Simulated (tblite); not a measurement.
# CH3GeNO (Ge(NCO)H3): GFN2-xTB (ddCOSMO ε = 20.7)

What is the energy difference between two shapes of CH3GeNO (Ge(NCO)H3) at GFN2-xTB (ddCOSMO ε = 20.7)? The job is set up through a Python script.

Program for the calculation: tblite 0.8.0.

9 further runs of the same task are left out: 2 that didn't finish, 7 set aside as unsound or not needed.

## (1) The molecule

CH3GeNO: 7 atoms, total charge 0, spin state singlet. SMILES: `[H][Ge]([H])([H])[N]=C=O`. The shape comes from GFN2-xTB, which is rough for such elements, and wasn't checked as a minimum.

Bond lengths: Ge1–N2 1.782 Å, N2–C3 1.188 Å, C3–O4 1.156 Å, Ge1–H5 1.493 Å, Ge1–H6 1.492 Å, Ge1–H7 1.493 Å. Angles: Ge1–N2–C3 178.1°, N2–C3–O4 179.6°, N2–Ge1–H5 106.2°, N2–Ge1–H6 105.8°, N2–Ge1–H7 106.1°, H5–Ge1–H6 112.7°, H5–Ge1–H7 112.6°, H6–Ge1–H7 112.7°.

## (2) Energy and one-electron properties at GFN2-xTB (ddCOSMO ε = 20.7)

calc.py reads:

```python
import json
import numpy as np
from tblite.interface import Calculator
from tblite.interface import symbols_to_numbers

geometry = """
Ge    -0.002130    -0.000720    -1.090820
N     -0.014960     0.019150     0.690650
C      0.002950     0.002290     1.878060
O      0.014580    -0.007750     3.033490
H      1.434090    -0.001730    -1.497620
H     -0.719520     1.236410    -1.516950
H     -0.715000    -1.247650    -1.496810
"""
lines = [l.split() for l in geometry.strip().splitlines()]
symbols = [l[0] for l in lines]
numbers = np.array(symbols_to_numbers(symbols))
positions = np.array([l[1:4] for l in lines], float) / 0.529177210903

calculator = Calculator("GFN2-xTB", numbers, positions, charge=0, uhf=0)
calculator.add("ddX-solvation", 20.7, "cosmo")
calculator.add("bond-orders")
calculator.add("molecular-multipoles")
sp = calculator.singlepoint()

thr = 0.3
print(f"Energy: {sp.get('energy'):.8f} Eh")
eps = np.atleast_2d(sp.get("orbital-energies")) * 27.211386
occ = np.atleast_2d(sp.get("orbital-occupations"))
filled = occ.sum(axis=0) if eps.shape[0] == 1 else occ[0]
homo = np.nonzero(filled > 0.5)[0].max()
print(f"HOMO {eps[0, homo]:.4f} eV")
if homo + 1 < eps.shape[1]:
    print(f"LUMO {eps[0, homo + 1]:.4f} eV, gap {eps[0, homo + 1] - eps[0, homo]:.4f} eV")
mu = sp.get("dipole") * 2.541746
print(f"|mu|: {np.linalg.norm(mu):.4f} D, components " + " ".join(f"{c:.4f}" for c in mu))
q = sp.get("charges")
print("atom     charge    atomic energy/Eh")
for i, (s, e) in enumerate(zip(symbols, sp.get("energies"))):
    print(f"{s:<2}{i + 1:<3} {q[i]:9.4f} {e:14.6f}")
bo = sp.get("bond-orders")
bo = bo[..., 0] if bo.ndim == 3 else bo
print("Bond orders above {}:".format(thr))
for i in range(len(symbols)):
    for k in range(i):
        if bo[i, k] > thr:
            print(f"  {symbols[k]}{k + 1}-{symbols[i]}{i + 1}  {bo[i, k]:.3f}")
print("traceless quadrupole (xx xy yy xz yz zz, e bohr^2):", np.round(sp.get("quadrupole"), 4))
out = {k: np.asarray(sp.get(k)).tolist() for k in ("energy", "gradient", "charges", "dipole", "orbital-energies", "orbital-occupations", "bond-orders", "energies", "quadrupole")}
out.update(symbols=symbols, positions=(positions * 0.529177210903).tolist())
json.dump(out, open("results.json", "w"))
```

On the command line:

```
$ python calc.py
```

Log:

```text
------------------------------------------------------------
  cycle        total energy    energy error   density error
------------------------------------------------------------
      1     -12.44929311493  -1.2610494E+01   3.0803636E-01
      2     -12.59430758438  -1.4501447E-01   1.3819955E-01
      3     -12.60257129566  -8.2637113E-03   8.9294493E-02
      4     -12.61235297904  -9.7816834E-03   1.5718221E-02
      5     -12.61263826395  -2.8528490E-04   1.3691638E-02
      6     -12.61265180260  -1.3538656E-05   8.0383433E-03
      7     -12.61273470728  -8.2904677E-05   7.3666532E-04
      8     -12.61273493449  -2.2720952E-07   3.2578991E-04
      9     -12.61273540150  -4.6701591E-07   9.8362353E-05
     10     -12.61273541091  -9.4074419E-09   6.4108002E-05
     11     -12.61273542255  -1.1633494E-08   5.8596555E-06
------------------------------------------------------------

 total:                                   0.058 sec
Energy: -12.61273542 Eh
HOMO -11.8534 eV
LUMO -5.4372 eV, gap 6.4162 eV
|mu|: 3.4620 D, components 0.0104 -0.0208 -3.4619
atom     charge    atomic energy/Eh
Ge1      0.1574      -2.059862
N 2     -0.2356      -2.920957
C 3      0.3244      -2.146937
O 4     -0.3253      -4.119788
H 5      0.0262      -0.455099
H 6      0.0266      -0.454993
H 7      0.0263      -0.455099
Bond orders above 0.3:
  Ge1-N2  0.974
  N2-C3  2.036
  N2-O4  0.361
  C3-O4  1.856
  Ge1-H5  0.838
  Ge1-H6  0.839
  Ge1-H7  0.838
traceless quadrupole (xx xy yy xz yz zz, e bohr^2): [ 3.8304e+00  1.5000e-03  3.8276e+00 -1.0860e-01  5.7700e-02 -7.6580e+00]
```

Run time: 0.18 s. Hardware: 1 thread of Arm Neoverse V2, shared host.

Atomic charges (e):

```tsv
atom	Mulliken
Ge1	+0.157
N2	-0.236
C3	+0.324
O4	-0.325
H5	+0.026
H6	+0.027
H7	+0.026
```

## (3) The distorted shape

calc.py reads:

```python
"""GFN2-xTB single point with population analysis"""
import json
import numpy as np
from tblite.interface import Calculator
from tblite.interface import symbols_to_numbers

geometry = """
Ge     0.016642    -0.016753    -1.067079
N     -0.066896     0.021024     0.676682
C     -0.048180    -0.013200     1.859998
O      0.048826    -0.066136     2.983937
H      1.453511    -0.020248    -1.394422
H     -0.749265     1.249241    -1.526934
H     -0.679239    -1.346739    -1.436184
"""
lines = [l.split() for l in geometry.strip().splitlines()]
symbols = [l[0] for l in lines]
numbers = np.array(symbols_to_numbers(symbols))
positions = np.array([l[1:4] for l in lines], float) / 0.5291772

xtb = Calculator("GFN2-xTB", numbers, positions, charge=0, uhf=0)
xtb.add("ddX-solvation", 20.7, "cosmo")
xtb.add("bond-orders")
xtb.add("molecular-multipoles")
wfn = xtb.singlepoint()

thr = 0.2
print(f"total energy: {wfn.get('energy'):.8f} Eh")
eps = np.atleast_2d(wfn.get("orbital-energies")) * 27.211386
occ = np.atleast_2d(wfn.get("orbital-occupations"))
filled = occ.sum(axis=0) if eps.shape[0] == 1 else occ[0]
homo = np.nonzero(filled > 0.5)[0].max()
print(f"HOMO {eps[0, homo]:.4f} eV")
if homo + 1 < eps.shape[1]:
    print(f"LUMO {eps[0, homo + 1]:.4f} eV, gap {eps[0, homo + 1] - eps[0, homo]:.4f} eV")
mu = wfn.get("dipole") * 2.541746
print(f"|mu|: {np.linalg.norm(mu):.4f} D, components " + " ".join(f"{c:.4f}" for c in mu))
q = wfn.get("charges")
print("atom     charge    atomic energy/Eh")
for i, (s, e) in enumerate(zip(symbols, wfn.get("energies"))):
    print(f"{s:<2}{i + 1:<3} {q[i]:9.4f} {e:14.6f}")
bo = wfn.get("bond-orders")
bo = bo[..., 0] if bo.ndim == 3 else bo
print("Wiberg-Mayer bond orders above {}:".format(thr))
for i in range(len(symbols)):
    for k in range(i):
        if bo[i, k] > thr:
            print(f"  {symbols[k]}{k + 1}-{symbols[i]}{i + 1}  {bo[i, k]:.3f}")
print("traceless quadrupole (xx xy yy xz yz zz, e bohr^2):", np.round(wfn.get("quadrupole"), 4))
out = {k: np.asarray(wfn.get(k)).tolist() for k in ("energy", "gradient", "charges", "dipole", "orbital-energies", "orbital-occupations", "bond-orders", "energies", "quadrupole")}
out.update(symbols=symbols, positions=(positions * 0.529177210903).tolist())
json.dump(out, open("results.json", "w"))
```

On the command line:

```
$ python calc.py
```

Log:

```text
------------------------------------------------------------
  cycle        total energy    energy error   density error
------------------------------------------------------------
      1     -12.45067188121  -1.2625435E+01   3.1795706E-01
      2     -12.59313453793  -1.4246266E-01   1.4764720E-01
      3     -12.59902584031  -5.8913024E-03   9.0237869E-02
      4     -12.60719197600  -8.1661357E-03   1.4624756E-02
      5     -12.60754240509  -3.5042909E-04   1.1625763E-02
      6     -12.60750454617   3.7858918E-05   8.2819658E-03
      7     -12.60761784135  -1.1329518E-04   7.3559795E-04
      8     -12.60761808912  -2.4777185E-07   3.0419424E-04
      9     -12.60761849740  -4.0827783E-07   1.0973134E-04
     10     -12.60761849696   4.3501558E-10   6.9449012E-05
     11     -12.60761851317  -1.6207215E-08   5.9230165E-06
------------------------------------------------------------

 total:                                   0.059 sec
total energy: -12.60761851 Eh
HOMO -11.7372 eV
LUMO -5.2461 eV, gap 6.4911 eV
|mu|: 2.9355 D, components 0.1516 0.1144 -2.9293
atom     charge    atomic energy/Eh
Ge1      0.1641      -2.058351
N 2     -0.2461      -2.923182
C 3      0.3299      -2.148132
O 4     -0.3058      -4.107898
H 5      0.0331      -0.452313
H 6      0.0161      -0.457579
H 7      0.0087      -0.460164
Wiberg-Mayer bond orders above 0.2:
  Ge1-N2  0.994
  N2-C3  2.010
  N2-O4  0.359
  C3-O4  1.883
  Ge1-H5  0.828
  Ge1-H6  0.828
  Ge1-H7  0.831
traceless quadrupole (xx xy yy xz yz zz, e bohr^2): [ 3.5816 -0.1159  3.332  -1.7236  0.4137 -6.9136]
```

It took 0.18 s on 1 thread of Arm Neoverse V2, shared host.

Atomic charges (e):

```tsv
atom	Mulliken
Ge1	+0.164
N2	-0.246
C3	+0.330
O4	-0.306
H5	+0.033
H6	+0.016
H7	+0.009
```

## (4) What came out

At GFN2-xTB (ddCOSMO ε = 20.7):

```
                                 quantity         value
                first shape: total energy  -12.61274 Eh
               first shape: dipole moment        3.46 D
                 first shape: HOMO energy     -11.85 eV
                 first shape: LUMO energy      -5.44 eV
               first shape: HOMO–LUMO gap       6.42 eV
    first shape: largest force on an atom    1.115 eV/Å
            distorted shape: total energy  -12.60762 Eh
           distorted shape: dipole moment        2.94 D
             distorted shape: HOMO energy     -11.74 eV
             distorted shape: LUMO energy      -5.25 eV
           distorted shape: HOMO–LUMO gap       6.49 eV
distorted shape: largest force on an atom    3.654 eV/Å
   energy change with the atoms displaced      0.139 eV
```

**Reading.** With the atoms displaced the energy rises by 0.14 eV (3.2 kcal/mol). The first shape isn't relaxed at this level, so the change isn't measured from a minimum. The largest force (first shape) is 1.12 eV/Å: the shape isn't a stationary point for this species at this level.
